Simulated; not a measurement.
# NdNb: one candidate of a structure search, part 2 of 2

Where does this trial cell of NdNb go when cell and atoms are let free?

DFT PBE, scalar-relativistic, plane waves, PAW; 4f electrons in the core of a trivalent norm-conserving potential. The steps go on from the part before.

### 5 Relaxation on the finer mesh

The end of the coarse run is made exact in the group found at a tolerance of 0.06 Å and reduced to its primitive cell.

File input.yaml:

```yaml
crystal:
  lattice:
    - [0.0, 2.9975682231, 2.9975682231]
    - [2.9975682231, 0.0, 2.9975682231]
    - [2.9975682231, 2.9975682231, 0.0]
  atoms:
    - { symbol: Nd, position: [0.5, 0.5, 0.5] }
    - { symbol: Nb, position: [0.0, 0.0, 0.0], spin: 0.43 }
basis:
  ecutwfc: 660
kpoints:
  mp_grid: { grid: [16, 16, 16] }
hamiltonian:
  xc: pbe
  pseudopotentials:
    kind: paw
    paw: { Nd: "pseudopotentials/pbe/nc/lanthanide_3plus/Nd.nc.paw" }
scf:
  occupations: { method: gaussian, width: 0.1 }
output:
  forces: true
  stress: true
  eigenvalues: true
  populations: true
  write_density: true
  write_potential: true
  elf: true
  volumetric_format: npy
magnetization:
  spin_polarized: true
relax:
  adjacent_minimum: "off"
  f_tol: 0.01
  max_steps: 80
  cell: { stress_tol: 0.05 }
```

Command:

```bash
$ dft run input.yaml --threads 1 --pin off --max-ram 2560MiB --backend cpu --events-out ev --progress --plain --runs-dir out
```

Output:

```text
Warning: RAYON_NUM_THREADS=1 ignored (pool sized by the plan → 1); use --threads N
Nd: read from a norm-conserving record beside PAW files; such a site has no one-centre terms, and under a hybrid no exact exchange with its core (scaled_semilocal), whatever hamiltonian.pseudopotentials.frozen_core_exchange says
Engine: dft, x86_64-unknown-linux-gnu
Pseudopotentials: kind: paw
Pseudopotential: Nd, nc, valence charge 11, recommended cutoff 653.07327 eV (normal), <dir>
Pseudopotential: Nb, paw, valence charge 13, recommended cutoff 420 eV (normal), Nb.paw
Functional definition: PBE
  parameter kappa = 0.804
  parameter beta = 0.06672455060314922
  exchange = pbe_x(kappa = kappa, mu = beta*pi^2/3)
  correlation = pbe_c(beta = beta)
Crystal: 2 atoms, lattice volume = 53.869 Å³
Basis set: ecut = 660 eV, 2085 PW (Γ), exchange–correlation on 72×72×72 points (8 copies of the dense FFT grid, shifted against one another)
Bands: 17, of which v1, the nominal top of the filled ones, is band 12 counted from 1 (11 counted from 0)
Symmetry: 48 space group operations
Space group: Fm-3m (ITA 225), of the structure as read, at distance tolerance 3.8e-5 Å
Magnetic group: BNS 225.116 (UNI 1618), of the structure as read, at distance tolerance 3.8e-5 Å
k-points: 145 of 4096
Non-local potential: Nd, projectors of the file, l = 0: 2, l = 1: 2, l = 2: 2, l = 3: 1
Non-local potential: Nb, projectors of the file, l = 0: 3, l = 1: 2, l = 2: 2, l = 3: 1
PAW form: soft (Blöchl's): semilocal exchange-correlation on the pseudo side does not see the compensation charge
PAW one-centre angular grid: Nb, 590 points (default); XC on 64 Gauss nodes
Initial density: superposition of atomic densities (chi_scale 0.1, normalization cell)
Starting moments: Σ|m| = 0.43 μB on 1 of 2 sites
Initial wavefunctions: pseudopotential atomic-orbital guess
Functional: x = pbe(κ = 0.804, μ = 0.2195149727645171), c = pbe(β = 0.06672455060314922)
SCF iter   1: F=—  HF=-5590.015903 eV  |F-HF|=—  |Δ(HF+E_count)|=         —  Δρ=2.98e-2 (↑2.98e-2 ↓2.53e-2)  dr2=3.09e0  dr2_m=2.89e-3  M=0.366 μB ∫|m|=0.366 μB  β_m=0.30  ethr=3.10e-3  ⟨swp⟩=5.2  Hψ=21150  notcnv=0
Mixer restart at iter 1: flushing history
preconditioner: auto → Kerker (q_TF=auto, 2.384 Å⁻¹)  [metal: Δε(μ)=0.001 eV  Ē_g=3.344 eV  σ=0.100 eV  W_gap=0.00  n_scr=14 (ndim 8)  ℏωp=14.3 eV  f_vac=0.000  D(μ)=3.27/eV (n_scr^D=26)]
spin=Collinear: Kerker preconditioning applied to the charge; magnetization (m = ρ↑ − ρ↓) channel mixes plain (no charge-response kernel on spin).
SCF iter   2: F=—  HF=-5589.844374 eV  |F-HF|=—  |Δ(HF+E_count)|=   1.72e-1  Δρ=1.96e-2 (↑1.96e-2 ↓1.66e-2)  dr2=1.28e0  dr2_m=1.45e-3  M=0.351 μB ∫|m|=0.352 μB  β_m=0.56  ethr=3.10e-3  ⟨swp⟩=2.1  Hψ=8502  notcnv=1  defer=104
SCF iter   3: F=—  HF=-5589.528097 eV  |F-HF|=—  |Δ(HF+E_count)|=   3.16e-1  Δρ=3.96e-3 (↑3.74e-3 ↓3.96e-3)  dr2=1.93e-2  dr2_m=2.13e-4  M=0.301 μB ∫|m|=0.302 μB  β_m=0.78  ethr=3.10e-3  ⟨swp⟩=3.0  Hψ=9400  notcnv=0  defer=117
SCF iter   4: F=—  HF=-5589.605872 eV  |F-HF|=—  |Δ(HF+E_count)|=         —  Δρ=2.21e-3 (↑1.74e-3 ↓2.21e-3)  dr2=1.22e-3  dr2_m=1.63e-3  M=0.189 μB ∫|m|=0.190 μB  β_m=0.78  ethr=8.05e-5  ⟨swp⟩=2.0  Hψ=11178  notcnv=0  defer=110
Mixer restart at iter 4: flushing history
SCF iter   5: F=—  HF=-5589.607674 eV  |F-HF|=—  |Δ(HF+E_count)|=   1.80e-3  Δρ=1.45e-3 (↑1.04e-3 ↓1.45e-3)  dr2=4.54e-4  dr2_m=6.99e-4  M=0.141 μB ∫|m|=0.143 μB  β_m=0.75  ethr=5.07e-6  ⟨swp⟩=2.3  Hψ=7691  notcnv=0  defer=110
SCF iter   6: F=—  HF=-5589.608086 eV  |F-HF|=—  |Δ(HF+E_count)|=   4.12e-4  Δρ=6.69e-4 (↑6.69e-4 ↓4.33e-4)  dr2=1.27e-4  dr2_m=1.40e-4  M=0.067 μB ∫|m|=0.068 μB  β_m=0.89  ethr=1.89e-6  ⟨swp⟩=2.2  Hψ=8100  notcnv=0  defer=110
SCF iter   7: F=—  HF=-5589.608237 eV  |F-HF|=—  |Δ(HF+E_count)|=   1.51e-4  Δρ=4.24e-4 (↑4.24e-4 ↓2.14e-4)  dr2=9.79e-5  dr2_m=4.34e-5  M=0.039 μB ∫|m|=0.039 μB  β_m=0.95  ethr=5.29e-7  ⟨swp⟩=2.0  Hψ=7024  notcnv=0  defer=110
SCF iter   8: F=—  HF=-5589.608327 eV  |F-HF|=—  |Δ(HF+E_count)|=   8.97e-5  Δρ=8.52e-5 (↑7.25e-5 ↓8.52e-5)  dr2=2.29e-6  dr2_m=2.46e-6  M=0.010 μB ∫|m|=0.010 μB  β_m=0.97  ethr=4.08e-7  ⟨swp⟩=2.1  Hψ=7673  notcnv=0  defer=110
SCF iter   9: F=—  HF=-5589.608333 eV  |F-HF|=—  |Δ(HF+E_count)|=   6.13e-6  Δρ=1.91e-5 (↑1.45e-5 ↓1.91e-5)  dr2=5.14e-7  dr2_m=3.92e-8  M=0.001 μB ∫|m|=0.001 μB  β_m=0.99  ethr=9.53e-9  ⟨swp⟩=2.2  Hψ=8003  notcnv=0  defer=110
SCF iter  10: F=—  HF=-5589.608333 eV  |F-HF|=—  |Δ(HF+E_count)|=   2.41e-7  Δρ=2.97e-6 (↑2.17e-6 ↓2.97e-6)  dr2=1.14e-8  dr2_m=1.52e-9  M=-0.000 μB ∫|m|=0.000 μB  β_m=0.99  ethr=2.14e-9  ⟨swp⟩=2.2  Hψ=7083  notcnv=0  defer=110
SCF iter  11: F=—  HF=-5589.608333 eV  |F-HF|=—  |Δ(HF+E_count)|=  3.07e-10  Δρ=1.86e-6 (↑1.86e-6 ↓8.68e-7)  dr2=5.98e-9  dr2_m=2.99e-10  M=0.000 μB ∫|m|=0.000 μB  β_m=1.00  ethr=4.74e-11  ⟨swp⟩=2.1  Hψ=8114  notcnv=0  defer=110
SCF iter  12: F=—  HF=-5589.608333 eV  |F-HF|=—  |Δ(HF+E_count)|=   2.02e-9  Δρ=2.24e-7 (↑2.24e-7 ↓2.09e-7)  dr2=2.20e-11  dr2_m=1.58e-11  M=0.000 μB ∫|m|=0.000 μB  β_m=1.00  ethr=2.49e-11  ⟨swp⟩=2.0  Hψ=6221  notcnv=0  defer=110
SCF iter  13: F=-5589.608333 eV  HF=-5589.608333 eV  |F-HF|=9.09e-13  |Δ(HF+E_count)|=  2.18e-11  Δρ=3.25e-8 (↑3.25e-8 ↓2.01e-8)  dr2=1.03e-12  dr2_m=4.69e-14  M=-0.000 μB ∫|m|=0.000 μB  ethr=1.00e-12  ⟨swp⟩=6.1  Hψ=24608  notcnv=0
the search or the solves at the SCF's close seem to have found levels that the self-consistency loop had missed (the run counts 1). By its estimate they hold under 1e-12 electrons; where the run keeps them, the occupations were computed again with them
WARN: the starting moments were not kept: the SCF closed with an absolute magnetisation of 3.5e-7 μB, where they sum to 0.43 μB in size (1 site). That is at most 0.1 of that sum. Measured as dr2_m measures the in/out step, that magnetisation stands 1.3e-14 eV from none, at or under the dr2_threshold of 1.0e-7 eV: it is no larger than a step whose dr2_m would equal this threshold. The system may hold no moment; this SCF shows only that its start led to no more than that. To try another start: raise the starting moments (crystal.atoms[].spin, magnetization.per_species, magnetization.initial_magnetization, or on a non-collinear deck that types none of these the spinor_matrix: blocks that start its atoms; where the total moment is fixed, keep their sum and leave initial_magnetization as it is; typed ones take the place of any that the run laid by itself, positive ones on a crystal's lanthanoids without a Hubbard term where scf.initial_density.shell_occupations: [] is typed) or, if the notice of its spin-set hold's release reads "site moments contracting" or "site moments show no strong build", lengthen the hold (scf.mixing.spin_hold: { on: { confirm: 4 } }). Each may lead to a state that holds a moment. A second SCF, from the converged charge density, with the starting moments and any scf.initial_density.shell_occupations laid on it anew, would have followed, and was not run: the deck does not ask for one (magnetization.retry_lost_moments is false, the default). To let it run, set magnetization.retry_lost_moments: true and run the deck again, where that key's refused combinations let it; where memory then withholds it, that run's warning says so.
SCF 1 converged in 13 iterations: F = -5589.608333 eV  dr2 = 1.03e-12
relax step   1: F+E_penalty+E_count = -5589.60833310 eV  Δ(F+E_penalty+E_count) = +0.000e0 eV  max|allowed force component| = 1.039e-29 eV/Å  Δτ_max = 0.0000 Å  P = +0.265 GPa  Ω = 53.869 Å³  (13 SCF iters, accepted)
[... 20 lines left out ...]
relax step   2: F+E_penalty+E_count = -5589.60849185 eV  Δ(F+E_penalty+E_count) = -1.587e-4 eV  max|allowed force component| = 6.508e-30 eV/Å  Δτ_max = 0.0000 Å  P = -0.129 GPa  Ω = 54.265 Å³  energy of the carried Pulay correction = -6.680e-6 eV  (9 SCF iters, dr2 threshold 1.75e-7 eV, accepted)
[... 16 lines left out ...]
relax step   3: F+E_penalty+E_count = -5589.60854684 eV  Δ(F+E_penalty+E_count) = -5.500e-5 eV  max|allowed force component| = 1.072e-29 eV/Å  Δτ_max = 0.0000 Å  P = -0.001 GPa  Ω = 54.135 Å³  energy of the carried Pulay correction = -4.490e-6 eV  (8 SCF iters, dr2 threshold 4.14e-8 eV, accepted)
[... 11 lines left out ...]
relax step   4: F+E_penalty+E_count = -5589.60855144 eV  Δ(F+E_penalty+E_count) = -4.602e-6 eV  max|allowed force component| = 1.124e-29 eV/Å  Δτ_max = 0.0000 Å  P = -0.001 GPa  Ω = 54.135 Å³  stress off target by 1.13e-3 GPa  SCF on the basis re-selected at this cell (its energy is not comparable with the rows above)  (4 SCF iters)
basis re-selected at this cell: Δ(F+E_penalty+E_count) = -4.602e-6 eV, ΔP = -0.000 GPa vs the last step (what re-selecting the basis moved, of the pressure what is left beyond the Pulay correction that the steps carried, after the strain that the cell walked since its last selection, with what the two solves' SCF thresholds leave and, on support functions, any second-order correction that the steps lacked; it is no measure of the basis error at this ecutwfc). This SCF's stress stands 1.13e-3 GPa from its target on what of the cell is left free (relax.cell.stress_tol is 5.00e-2 GPa) and its largest allowed force component is 1.12e-29 eV/Å (relax.f_tol is 1.00e-2 eV/Å): within both
SCF converged after 4 iterations
Magnetization: 0.0000 μB (12.0000 up, 12.0000 down)
Absolute magnetization: 0.0000 μB (∫|ρ↑−ρ↓|, with the PAW one-centre terms)
Spin contamination: 0.0000 ħ² per cell (⟨S²⟩ above its minimum at these occupations)
Per-site moments (μB) at R_I (Å): [(9.620116803969943e-7, 1.2385303064140747), (9.890172771149206e-6, 1.2385303064140747)]
Free energy (F): -5589.608551 eV
Harris-Foulkes:  -5589.608551 eV  (|F-HF|=3.00e-11)
Internal energy: -5589.589473 eV  (E = F + TS)
E sigma→0 (E₀):  -5589.599012 eV
Entropy (-TS):   -0.019079 eV (-9.539 meV/atom)
Fermi energy:    12.483778 eV
--- Per-component energies (eV) ---
  E_band       = -188.149360
  E_kinetic    = 636.822324
  E_local      = -1362.086812  (includes V_loc(G=0)·N_el)
  E_nonlocal   = 176.151254
  E_hartree    = 430.466664
  E_xc         = -428.774986
  E_vxc        = -391.248127  (∫ρ·V_xc dr)
  E_paw        = -3074.326447  (= ΣΔE_a)
  E_vpaw       = -108.721332  (= ΣTr[D̂ρ^β])
  E_aug_tail   = 0.000002  (compensation charges beyond the density's cutoff)
  E_ewald      = -1967.841472
  E_smearing   = -0.019079  (= −TS)
  E_closure    = 0.000000  (closes the sum)
  Σ components = -5589.608551   (vs F -5589.608551, Δ=0.00e0)
--- Forces (eV/Å), atoms counted from 1 ---
  atom   1  Nd     0.00000000    -0.00000000    -0.00000000
  atom   2  Nb    -0.00000000     0.00000000     0.00000000
  max |Σ_I F_I| component: 1.85e-29 eV/Å
--- Stress (GPa, compression-positive) ---
       -0.001126      -0.000000      -0.000000
       -0.000000      -0.001126      -0.000000
       -0.000000      -0.000000      -0.001126
  P = ⅓ Tr σ = -0.0011 GPa (-0.011 kbar)
--- Band table (eV; the first three rows and the last of 290) ---
  k-point 0 ↑: bands = ["-42.2798", "-24.4479", "-18.3961", "-18.3961", "-18.3961", "-5.5530", "-5.5530", "-5.5530", "8.2431", "10.7609", "10.7609", "10.9272", "10.9272", "10.9272", "18.1724", "18.1724", "18.1724"]
  k-point 1 ↑: bands = ["-42.2797", "-24.4479", "-18.3962", "-18.3962", "-18.3957", "-5.5674", "-5.5578", "-5.5578", "8.3245", "10.8137", "10.8137", "10.9249", "10.9753", "10.9753", "17.9633", "18.0936", "18.0936"]
  k-point 2 ↑: bands = ["-42.2794", "-24.4482", "-18.3964", "-18.3964", "-18.3943", "-5.6082", "-5.5714", "-5.5714", "8.5628", "10.9244", "10.9697", "10.9697", "11.1185", "11.1185", "17.4947", "17.8414", "17.8414"]
  k-point 144 ↓: bands = ["-42.2770", "-24.4325", "-18.4257", "-18.4257", "-18.3918", "-5.7368", "-5.7172", "-5.7172", "11.0114", "11.0114", "11.4136", "11.7617", "13.4986", "13.7692", "14.3597", "15.8296", "15.8296"]
--- Relaxed structure (3 steps of the walk, 3 accepted, 1 SCFs on fresh bases) ---
  F+E_penalty+E_count = -5589.60855144 eV   max|allowed force component| = 1.124e-29 eV/Å   (the final SCF, on the basis selected at the relaxed cell)
  cell:  # Å, volume = 54.1350 Å³
    - [1.5923037602798723e-34, 3.0024977125189687, 3.0024977125189687]
    - [3.0024977125189687, -1.61618831668407e-34, 3.0024977125189687]
    - [3.0024977125189687, 3.0024977125189687, -9.155746621609264e-35]
  atoms:
    - { symbol: Nd, position: [0.5, 0.5, 0.5] }
    - { symbol: Nb, position: [-6.692681787489958e-37, 5.437803952299164e-37, 9.620730069564276e-37] }
--- Löwdin populations: 2 sites ---
  site symbol       q [e]    m [muB]
     0     Nd     11.1305     0.0000
     1     Nb     12.8331     0.0000
  spilling = 0.001517 (of n_electrons = 24.000000)
```

It took 5.4 min on 1 thread of AMD EPYC (Zen 3), shared host; peak memory 0.71 GiB.

The steps of the relaxation:

```
step  energy from step 1 (eV/cell)  largest force component (eV/Å)  pressure (GPa)  volume (Å³)
   1                        0.0000                          0.0000            0.26        53.87
   2                       -0.0002                          0.0000           -0.13        54.27
   3                       -0.0002                          0.0000            0.00        54.14
   4                       -0.0002                          0.0000            0.00        54.14
```

Step 1 is the start. Step 4 repeats the geometry before it on a plane-wave basis chosen anew for that cell, so its energy need not be comparable with the rows above.

Lengths and angles in the start's conventional setting:

|  | before | after | change |
| --- | --- | --- | --- |
| a (Å) | 5.995 | 6.005 | +0.2 % |
| b (Å) | 5.995 | 6.005 | +0.2 % |
| c (Å) | 5.995 | 6.005 | +0.2 % |
| volume (Å³/atom) | 26.93 | 27.07 | +0.5 % |
| shortest distance (Å) | 2.998 | 3.002 | +0.2 % |
| space group (0.01 Å) | Fm-3m | Fm-3m | same |

Forces and stress were held to the start's 48 operations: a distortion of lower symmetry was not tested.

By site:

| atom | Löwdin electrons |
| --- | --- |
| Nd1 | 11.13 |
| Nb2 | 12.83 |

The maps below are laid out on this run's own conventional cell (a, b, c = 6.005, 6.005, 6.005 Å).

Density in a lattice plane of the grid's cell (edges 6.00 and 6.00 Å, at 0.000 of the third edge), which holds Nd and Nb.

Ten even steps from '0' (0.10 e/Å³) to '9' (5.03 e/Å³):
```
996200001232123210000269
753100000133333100000135
210000000011211000000001
000000000000000000000000
000000000000000000000000
000000000000000000000000
211000000001210000000011
333100000135753100000133
123210000269996200001232
013310001489898410001331
123210000269996200001232
333100000135753100000133
211000000001210000000011
000000000000000000000000
000000000000000000000000
000000000000000000000000
210000000011211000000001
753100000133333100000135
996200001232123210000269
898410001331013310001489
```
Columns run along the first of these edges and rows up along the second, over one cell in 24 and 20 even steps from the bottom left corner. Atoms in the plane (fractional): Nd at (0.00, 0.50), Nd at (0.50, 1.00), Nb at (0.00, 0.00), Nb at (0.50, 0.50).

ELF in the same plane.

Ten even steps from ' ' (0.04) to '@' (0.87):
```
++##%%##--::::--**@@%%==::==%%@@**--::::==##%%##
%%%%##==::::::::==%%@@@@@@@@@@%%==::::::::==##%%
**++--..::::::....--**%%@@%%**--....::::::..--++
--::::::::----::....::======::....::----::::::::
::::::::::--==--::::::::::::::::::--==--::::::::
====::....::----::::::::--::::::::----::....::==
@@%%**--....::::::..--++**++--..::::::....--**%%
@@@@@@%%==::::::::==##%%%%%%##==::::::::==%%@@@@
::==%%@@**--::::--##%%##++##%%##==::::--**@@%%==
  ..##@@##--::--++%%%%==  ==%%%%++--::--##@@##..
::==%%@@**--::::==##%%##++##%%##--::::--**@@%%==
@@@@@@%%==::::::::==##%%%%%%##==::::::::==%%@@@@
@@%%**--....::::::..--++**++--..::::::....--**%%
====::....::----::::::::--::::::::----::....::==
::::::::::--==--::::::::::::::::::--==--::::::::
--::::::::----::....::======::....::----::::::::
**++--..::::::....--**%%@@%%**--....::::::..--++
%%%%##==::::::::==%%@@@@@@@@@@%%==::::::::==##%%
++##%%##==::::--**@@%%==::==%%@@**--::::--##%%##
  ==%%%%++--::--##@@##..  ..##@@##--::--++%%%%==
```
Columns run along the first of these edges and rows up along the second, over one cell in 24 and 20 even steps from the bottom left corner. Atoms in the plane (fractional): Nd at (0.00, 0.50), Nd at (0.50, 1.00), Nb at (0.00, 0.00), Nb at (0.50, 0.50).

Both are smooth fields of the valence electrons: close to the nuclei they are not physical.

### 6 Variant: eigensolver.kind davidson, ecutwfc left out

File input.yaml:

```yaml
crystal:
  lattice:
    - [0.0, 3.0024977125, 3.0024977125]
    - [3.0024977125, 0.0, 3.0024977125]
    - [3.0024977125, 3.0024977125, 0.0]
  atoms:
    - { symbol: Nd, position: [0.5, 0.5, 0.5] }
    - { symbol: Nb, position: [0.0, 0.0, 0.0], spin: 0.43 }
kpoints:
  mp_grid: { grid: [16, 16, 16] }
hamiltonian:
  xc: pbe
  pseudopotentials:
    kind: paw
    paw: { Nd: "pseudopotentials/pbe/nc/lanthanide_3plus/Nd.nc.paw" }
scf:
  occupations: { method: gaussian, width: 0.1 }
  eigensolver: { kind: davidson }
output:
  forces: true
  eigenvalues: true
  stress: true
magnetization:
  spin_polarized: true
```

Command:

```bash
$ dft run input.yaml --threads 1 --pin off --max-ram 2560MiB --backend cpu --events-out ev --progress --plain --runs-dir out
```

Output, shortened:

```text
Warning: RAYON_NUM_THREADS=1 ignored (pool sized by the plan → 1); use --threads N
Nd: read from a norm-conserving record beside PAW files; such a site has no one-centre terms, and under a hybrid no exact exchange with its core (scaled_semilocal), whatever hamiltonian.pseudopotentials.frozen_core_exchange says
[...]
[... 4 set-up lines as earlier in the session ...]
[...]
Crystal: 2 atoms, lattice volume = 54.135 Å³
Basis set: ecut = 653.07327 eV, 2085 PW (Γ), exchange–correlation on 72×72×72 points (8 copies of the dense FFT grid, shifted against one another)
Bands: 17, of which v1, the nominal top of the filled ones, is band 12 counted from 1 (11 counted from 0)
[... 2 set-up lines as earlier in the session ...]
[...]
WARN: the starting moments were not kept: the SCF closed with an absolute magnetisation of 4.4e-6 μB, where they sum to 0.43 μB in size (1 site). That is at most 0.1 of that sum. Measured as dr2_m measures the in/out step, that magnetisation stands 2.8e-12 eV from none, at or under the [...]
SCF converged after 12 iterations
Magnetization: 0.0000 μB (12.0000 up, 12.0000 down)
Absolute magnetization: 0.0000 μB (∫|ρ↑−ρ↓|, with the PAW one-centre terms)
Spin contamination: 0.0000 ħ² per cell (⟨S²⟩ above its minimum at these occupations)
Per-site moments (μB) at R_I (Å): [(1.8064254307516003e-7, 1.23853030640625), (3.024645832553707e-6, 1.23853030640625)]
Free energy (F): -5589.608538 eV
[...]
E sigma→0 (E₀):  -5589.598999 eV
Entropy (-TS):   -0.019079 eV (-9.539 meV/atom)
Fermi energy:    12.483777 eV
[...]
--- Forces (eV/Å), atoms counted from 1 ---
  atom   1  Nd     0.00000000     0.00000000     0.00000000
  atom   2  Nb    -0.00000000     0.00000000    -0.00000000
[...]
--- Stress (GPa, compression-positive) ---
       -0.001057      -0.000000       0.000000
       -0.000000      -0.001057       0.000000
        0.000000      -0.000000      -0.001057
  P = ⅓ Tr σ = -0.0011 GPa (-0.011 kbar)
--- Band table (eV; the first three rows and the last of 290) ---
  k-point 0 ↑: bands = ["-42.2798", "-24.4479", "-18.3961", "-18.3961", "-18.3961", "-5.5530", "-5.5530", "-5.5530", "8.2432", "10.7609", "10.7609", "10.9272", "10.9272", "10.9272", "18.1724", "18.1724", "18.1724"]
[...]
```

It took 1.9 min on 1 thread of AMD EPYC (Zen 3), shared host; peak memory 0.57 GiB.

| run | ending | energy change | pressure (GPa) | gap (eV) | force (eV/Å) | cycles | time |
| --- | --- | --- | --- | --- | --- | --- | --- |
| step 5 | converged | 0 | 0.0 | 0.00 | 0.00 | - | 5.4 min |
| variant | converged | 0.0 meV/atom | 0.0 | 0.00 | 0.00 | 12 | 1.9 min |

Changing the solver and cutoff hardly moves the energy: 0.0 meV/atom.

### 7 Results

What follows sums up all 2 parts. Changes of volume or cell count from the first structure of part 1.

```
                              quantity                                                                      value
symmetry at the end (tolerance 0.05 Å)                                                space group Fm-3m (No. 225)
                     conventional cell  a = 6.005 Å, b = 6.005 Å, c = 6.005 Å, α = 90.00°, β = 90.00°, γ = 90.00°
                                volume                                                              27.07 Å³/atom
              energy over the elements                                                              +1.34 eV/atom
                       gap on the mesh                                                               none (metal)
```

What this shows: The space group Fm-3m (No. 225) is kept, and the volume per atom grows by 27.8 % from the first guess. With a positive formation energy it can't be a ground state. No finished test with a distortion of lower symmetry is shown, so the end may be a saddle point. Spin-orbit coupling is left out for Nd. The lanthanide's 4f electrons sit in the core of its potential, so it is trivalent by construction and shows no f bands or moments. Other magnetic orders were not searched.

